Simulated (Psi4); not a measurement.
**SiHF3 (SMILES F[SiH](F)F) at wB97M-V/cc-pVDZ (sweep point 4)**

What is the vertical electron affinity of SiHF3 at wB97M-V/cc-pVDZ (sweep point 4)? 

The results are computed with Psi4 1.11.

4 further runs of the same task are left out: 4 set aside as unsound or not needed.

## 1. The molecule

SiHF3: 5 atoms, total charge 0, spin state singlet. As SMILES, `F[SiH](F)F`. The shape is that of a PBE0-D4/def2-TZVP optimisation.

Bond lengths: F1–Si2 1.573 Å, Si2–F3 1.573 Å, Si2–F4 1.573 Å, Si2–H5 1.461 Å. Angles: F1–Si2–F3 108.3°, F1–Si2–F4 108.3°, F3–Si2–F4 108.3°, F1–Si2–H5 110.7°, F3–Si2–H5 110.7°, F4–Si2–H5 110.7°.

## 2. The energy at wB97M-V/cc-pVDZ (sweep point 4)

calc.in reads:

```
memory 1.6 GB

molecule m {
  0 1
  F     -0.447100    -0.082200     1.491300
  Si     0.040700     0.001700    -0.001800
  F     -0.597100     1.281400    -0.657200
  F     -0.495900    -1.263300    -0.767200
  H      1.499400     0.062400    -0.065100
  units angstrom
  symmetry c1
}

set globals {
  basis cc-pVDZ
  puream true
  scf_type pk
  dft_radial_points 50
  dft_spherical_points 194
}

energy_value, wavefunction = energy('wb97m-v', return_wfn=True)
print_variables()
```

Started as:

```sh
$ psi4 calc.in calc.out -n 1
```

calc.out:

```text
[...]
  Running in c1 symmetry.
[...]
  Nuclear repulsion =  188.407850402666924
[...]
  Multiplicity = 1
[...]
  Nalpha       = 21
  Nbeta        = 21
[...]
    Number of basis functions: 65
[...]
   @RKS iter   1:  -589.61179221059547   -5.78772e-01   8.10032e-03 ADIIS/DIIS
[...]
   @RKS iter   7:  -589.70635087198718   -6.85657e-09   4.05718e-07 DIIS
[...]
    Orbital Energies [Eh]
    ---------------------
    Doubly Occupied:
       1A    -66.552200     2A    -24.938518     3A    -24.938499
       4A    -24.938454     5A     -5.570529     6A     -3.885928
       7A     -3.885928     8A     -3.881995     9A     -1.375322
      10A     -1.345855    11A     -1.345829    12A     -0.719478
      13A     -0.632948    14A     -0.632942    15A     -0.623755
      16A     -0.577690    17A     -0.577685    18A     -0.552142
      19A     -0.552118    20A     -0.534730    21A     -0.490733
[...]
  @RKS Final Energy:  -589.70635087198718
   => Energetics <=
    Nuclear Repulsion Energy =            188.4078504026669236
    One-Electron Energy =               -1194.3744142855862265
    Two-Electron Energy =                 455.6079813323725034
    DFT Exchange-Correlation Energy =     -39.5233136533577181
    Empirical Dispersion Energy =           0.0000000000000000
    VV10 Nonlocal Energy =                  0.1755453319173788
    Total Energy =                       -589.7063508719870697
[...]
 Multipole Moments:
 ------------------------------------------------------------------------------------
     Multipole            Electronic (a.u.)      Nuclear  (a.u.)        Total (a.u.)
 ------------------------------------------------------------------------------------
 L = 1.  Multiply by 2.5417464519 to convert [e a0] to [Debye]
 Dipole X            :         -1.7608685            2.2804039            0.5195353
 Dipole Y            :         -0.0733813            0.0949100            0.0215287
 Dipole Z            :          0.0764036           -0.0990473           -0.0226437
 Magnitude           :                                                    0.5204740
[...]
```

Wall time 21 s (1 thread of AMD EPYC 9R45 (Zen 5), shared host); peak memory 0.53 GiB.

## 3. The doublet anion

calc.in reads:

```
memory 1.6 GB

molecule molecule1 {
  -1 2
  F     -0.447100    -0.082200     1.491300
  Si     0.040700     0.001700    -0.001800
  F     -0.597100     1.281400    -0.657200
  F     -0.495900    -1.263300    -0.767200
  H      1.499400     0.062400    -0.065100
  symmetry c1
}

set reference uks
set puream true
set scf_type pk
set dft_radial_points 50
set dft_spherical_points 194
set maxiter 150

e, wfn = energy("wb97m-v/cc-pVDZ", return_wfn=True)
```

Started as:

```sh
$ psi4 -n 1 calc.in calc.out
```

calc.out:

```text
[...]
  Running in c1 symmetry.
[...]
  Nuclear repulsion =  188.407850402666924
[...]
  Multiplicity = 2
[...]
  Nalpha       = 22
  Nbeta        = 21
[...]
    Number of basis functions: 65
[...]
   @UKS iter   1:  -589.41453675251853   -3.81517e-01   9.72969e-03 DIIS/ADIIS
[...]
   @UKS iter  10:  -589.55477316232179   -1.02355e-07   3.84623e-07 DIIS
[...]
   @S^2 Observed:                7.517131793E-01
[...]
    Orbital Energies [Eh]
    ---------------------
    Alpha Occupied:
       1A    -66.245892     2A    -24.670250     3A    -24.670244
       4A    -24.669920     5A     -5.269480     6A     -3.583919
       7A     -3.583914     8A     -3.579874     9A     -1.112076
      10A     -1.085266    11A     -1.085032    12A     -0.463156
      13A     -0.378387    14A     -0.378281    15A     -0.365696
      16A     -0.322304    17A     -0.322192    18A     -0.297765
      19A     -0.297555    20A     -0.277749    21A     -0.240551
      22A      0.163148
    Alpha Virtual:
      23A      0.357955    24A      0.357973    25A      0.418076
[...]
  @UKS Final Energy:  -589.55477316232179
   => Energetics <=
    Nuclear Repulsion Energy =            188.4078504026669236
    One-Electron Energy =               -1205.5656184353799745
    Two-Electron Energy =                 467.1178484501911612
    DFT Exchange-Correlation Energy =     -39.6924908728204002
    Empirical Dispersion Energy =           0.0000000000000000
    VV10 Nonlocal Energy =                  0.1776372930204848
    Total Energy =                       -589.5547731623217942
[...]
 Multipole Moments:
 ------------------------------------------------------------------------------------
     Multipole            Electronic (a.u.)      Nuclear  (a.u.)        Total (a.u.)
 ------------------------------------------------------------------------------------
 L = 1.  Multiply by 2.5417464519 to convert [e a0] to [Debye]
 Dipole X            :         -2.4398074            2.2804039           -0.1594035
 Dipole Y            :         -0.1002799            0.0949100           -0.0053700
 Dipole Z            :          0.0997258           -0.0990473            0.0006785
 Magnitude           :                                                    0.1594954
[...]
```

It took 28 s on 1 thread of AMD EPYC 9R45 (Zen 5), shared host; peak memory 0.53 GiB.

## 4. Outcome

Level: wB97M-V/cc-pVDZ (sweep point 4).

| quantity | value |
| --- | --- |
| singlet SiHF3: total energy | -589.70635 Eh |
| singlet SiHF3: dipole moment | 1.32 D |
| singlet SiHF3: HOMO energy | -13.35 eV |
| singlet SiHF3: LUMO energy | 3.60 eV |
| singlet SiHF3: HOMO–LUMO gap | 16.96 eV |
| doublet anion: total energy | -589.55477 Eh |
| doublet anion: HOMO energy (highest over α and β) | 4.44 eV |
| doublet anion: LUMO energy (lowest over α and β) | 9.74 eV |
| doublet anion: ⟨S²⟩ | 0.752 |
| vertical electron affinity (to the doublet anion) | -4.125 eV |

In words: The anion lies 4.12 eV (95 kcal/mol) above the neutral: the electron isn't bound at this level, and such a value depends on the basis. Without diffuse functions anions come out too high. The HOMO (doublet anion) lies at positive energy, 4.44 eV; only total energies tell whether the electron is bound.
